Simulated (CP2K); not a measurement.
# C2H3BO (SMILES BC=C=O), run twice

Wanted: energy and gradient of C2H3BO, GFN1-xTB.

The results are computed with CP2K 2026.2.

4 further runs of the same task are left out: 1 that didn't finish, 3 set aside as unsound or not needed.

## Step 1: Starting point

C2H3BO has 7 atoms, charge 0, and is taken as a singlet. As SMILES, `BC=C=O`. Geometry: relaxed at GFN2-xTB.

Bond lengths: B1–C2 1.519 Å, C2–C3 1.302 Å, C3–O4 1.156 Å, B1–H5 1.167 Å, B1–H6 1.169 Å, C2–H7 1.076 Å. Angles: B1–C2–C3 119.1°, C2–C3–O4 175.9°, B1–C2–H7 121.9°, C3–C2–H7 118.9°, C2–B1–H5 118.6°, C2–B1–H6 120.3°, H5–B1–H6 121.1°.

## Step 2: The input as first written

The input, calc.inp:

```
&GLOBAL
  PROJECT calc
  RUN_TYPE ENERGY_FORCE
  PRINT_LEVEL MEDIUM
&END
&FORCE_EVAL
  METHOD QS
  &DFT
    CHARGE 0
    MULTIPLICITY 1
    ! Quickstep
    &QS
      METHOD XTB
      EPS_DEFAULT 1.0E-10
      &XTB
        GFN_TYPE TBLITE
        &TBLITE
          METHOD GFN1
        &END
        CHECK_ATOMIC_CHARGES F
      &END
    &END
    ! no periodic images
    &POISSON
      PERIODIC NONE
      POISSON_SOLVER ANALYTIC
    &END
    &SCF
      SCF_GUESS ATOMIC
      EPS_SCF 1.0E-06
      MAX_SCF 71
      ADDED_MOS 8
      &DIAGONALIZATION
        ALGORITHM STANDARD
      &END
      &MIXING
        METHOD DIRECT_P_MIXING
        ALPHA 0.4
      &END
      &SMEAR ON
        METHOD FERMI_DIRAC
        ELECTRONIC_TEMPERATURE [K] 300
      &END
    &END
    ! extra output
    &PRINT
      &MOMENTS
        PERIODIC F
        REFERENCE COM
        MAX_MOMENT 1
      &END
      &MO ON
        ENERGIES T
        OCCUPATION_NUMBERS T
        NDIGITS 6
        &EACH
          QS_SCF 0
        &END
        ADD_LAST NUMERIC
      &END
      &HIRSHFELD OFF
      &END
    &END
  &END
  &SUBSYS
    ! vacuum box
    &CELL
      ABC [angstrom] 13.2 15 12.5
      PERIODIC NONE
    &END
    &COORD
      B     -1.273297     1.580661    -0.360333
      C      0.929972    -0.246401    -0.569091
      C      1.084211    -2.123655     1.014197
      O      1.087178    -3.738332     2.485973
      H     -1.397944     3.253182    -1.793728
      H     -2.804070     1.307672     1.208858
      H      2.373950    -0.033127    -1.985856
    &END
    &TOPOLOGY
      &CENTER_COORDINATES
      &END
    &END
  &END
  &PRINT
    &FORCES ON
    &END
  &END
&END
```

Started as:

```console
$ OMP_NUM_THREADS=1 cp2k.psmp -i calc.inp -o calc.out
```

What it wrote:

```text
CP2K| version string:                                       CP2K version 2026.2
[...]
 GLOBAL| Method name                                                        CP2K
[...]
 GLOBAL| Run type                                                   ENERGY_FORCE
[...]
                             - Atoms:                                          7
[...]
                             - Spherical basis functions:                     22
[...]
 Number of electrons:                                                         20
[...]
  *** SCF run converged in    69 steps ***
[...]
  Fermi energy:                                                -0.42810913454866
[...]
 TB_DIPOLE| Moment [Debye]         -1.46409528       6.62165157      -4.79885949
 TB_DIPOLE| Derivative [a.u.]       0.00000000       0.00000000       0.00000000
[...]
 ENERGY| Total FORCE_EVAL ( QS ) energy [hartree]            -10.722566550652003
 FORCES| Atomic forces [hartree/bohr]
 FORCES|   Atom     x               y               z               |f|
 FORCES|      1 -1.52221844E-02  1.41739807E-02  1.65268033E-04   2.08000947E-02
 FORCES|      2  3.10366448E-02 -6.17382509E-03 -2.07232895E-02   3.78265008E-02
 FORCES|      3  8.44345449E-04 -6.75569244E-02  6.11313931E-02   9.11136553E-02
 FORCES|      4 -1.09429193E-03  9.47846267E-02 -8.56833947E-02   1.27777021E-01
 FORCES|      5  3.16220628E-03 -3.23220777E-02  2.70398946E-02   4.22595807E-02
 FORCES|      6  3.01631188E-02  4.31815247E-03 -2.99528132E-02   4.27274057E-02
 FORCES|      7 -4.88898389E-02 -7.22393261E-03  4.80229417E-02   6.89101189E-02
 FORCES| Sum     2.77555756E-17  4.94396191E-17 -4.16333634E-17
 FORCES| Total atomic force                                       7.03419140E-17
[...]
```

Run time: 0.5 s. Hardware: 1 thread of Arm Neoverse N1, shared host; peak memory 0.14 GiB.

## Step 3: What went wrong

The program ended normally, but the settings are unsound, so its numbers aren't properties of the molecule.

What is wrong: numbers in bohr are read as ångström, which stretches the molecule by 1.89. As the program read them, the closest atoms are 2.03 Å apart, against 1.08 Å in the sound input.

## Step 4: Second attempt

The input, job.inp:

```
&GLOBAL
   PROJECT_NAME job
   RUN_TYPE ENERGY_FORCE
   PRINT_LEVEL MEDIUM
&END GLOBAL
&FORCE_EVAL
   METHOD Quickstep
   &DFT
      CHARGE 0
      MULTIPLICITY 1
      ! Quickstep
      &QS
         METHOD XTB
         EPS_DEFAULT 1.0E-10
         &XTB
            GFN_TYPE TBLITE
            &TBLITE
               METHOD GFN1
            &END TBLITE
            CHECK_ATOMIC_CHARGES F
         &END XTB
      &END QS
      ! isolated system
      &POISSON
         PERIODIC NONE
         POISSON_SOLVER ANALYTIC
      &END POISSON
      ! SCF settings
      &SCF
         SCF_GUESS ATOMIC
         EPS_SCF 1.0E-06
         MAX_SCF 67
         ADDED_MOS 8
         EPS_DIIS 0.01
         &DIAGONALIZATION
            ALGORITHM STANDARD
         &END DIAGONALIZATION
         &MIXING
            METHOD BROYDEN_MIXING
            ALPHA 0.4
         &END MIXING
         &SMEAR ON
            METHOD FERMI_DIRAC
            ELECTRONIC_TEMPERATURE [K] 300
         &END SMEAR
      &END SCF
      &PRINT
         &MOMENTS
            PERIODIC F
            REFERENCE COM
            MAX_MOMENT 1
         &END MOMENTS
         &MO ON
            ENERGIES T
            OCCUPATION_NUMBERS T
            NDIGITS 6
            &EACH
               QS_SCF 0
            &END EACH
            ADD_LAST NUMERIC
         &END MO
         &HIRSHFELD OFF
         &END HIRSHFELD
      &END PRINT
   &END DFT
   &SUBSYS
      ! box in angstrom
      &CELL
         ABC [angstrom] 10.7 11.7 10.4
         PERIODIC NONE
      &END CELL
      &COORD
         SCALED T
         B    0.44766402   0.58246282   0.46894183
         C    0.55662850   0.49982692   0.45831971
         C    0.56425654   0.41492094   0.53888125
         O    0.56440327   0.34189103   0.61376875
         H    0.44149953   0.65810897   0.39600721
         H    0.37195841   0.57011581   0.54878606
         H    0.62804159   0.50947308   0.38623125
      &END COORD
   &END SUBSYS
   &PRINT
      &FORCES ON
      &END FORCES
   &END PRINT
&END FORCE_EVAL
```

Started as:

```console
$ OMP_NUM_THREADS=1 cp2k.psmp -i job.inp > job.out 2>&1
```

What it wrote:

```text
CP2K| version string:                                       CP2K version 2026.2
[...]
 GLOBAL| Method name                                                        CP2K
[...]
 GLOBAL| Run type                                                   ENERGY_FORCE
[...]
                             - Atoms:                                          7
[...]
                             - Spherical basis functions:                     22
[...]
 Number of electrons:                                                         20
[...]
  *** SCF run converged in    14 steps ***
[...]
  Fermi energy:                                                -0.32715919462061
[...]
 TB_DIPOLE| Moment [Debye]          0.46743471       0.90318001      -1.22178658
 TB_DIPOLE| Derivative [a.u.]       0.00000000       0.00000000       0.00000000
[...]
 ENERGY| Total FORCE_EVAL ( QS ) energy [hartree]            -11.884684551217081
 FORCES| Atomic forces [hartree/bohr]
 FORCES|   Atom     x               y               z               |f|
 FORCES|      1  6.39527446E-03 -5.85547941E-03 -4.27203078E-05   8.67110141E-03
 FORCES|      2 -3.47908835E-03  5.06483327E-03 -1.52344241E-03   6.33067679E-03
 FORCES|      3 -3.46564320E-04 -1.01592080E-02  9.72961993E-03   1.40710738E-02
 FORCES|      4  2.46108736E-04  6.24329188E-03 -5.98677526E-03   8.65336588E-03
 FORCES|      5 -2.37075506E-04  5.01666734E-03 -4.36613934E-03   6.65479742E-03
 FORCES|      6 -4.03964659E-03 -8.67168496E-04  4.13339345E-03   5.84428500E-03
 FORCES|      7  1.46099157E-03  5.57063376E-04 -1.94393607E-03   2.49473514E-03
 FORCES| Sum    -3.68628739E-18  8.78203760E-18  1.45066251E-16
 FORCES| Total atomic force                                       1.45378575E-16
[...]
```

Wall time 0.4 s (1 thread of Arm Neoverse N1, shared host); peak memory 0.14 GiB.

## Step 5: Outcome

Level: GFN1-xTB.

```
                                 quantity         value
                             total energy  -11.88468 Eh
dipole moment (from atomic charges alone)        1.59 D
                              HOMO energy     -12.40 eV
                              LUMO energy      -7.99 eV
                            HOMO–LUMO gap       4.41 eV
                 largest force on an atom    0.724 eV/Å
```

**Reading.** The first attempt's energy was +31.623 eV off this one. The dipole comes from point charges on the atoms alone, without atomic dipoles, so it is partial. The largest force is 0.72 eV/Å: the shape isn't a stationary point for this species at this level.
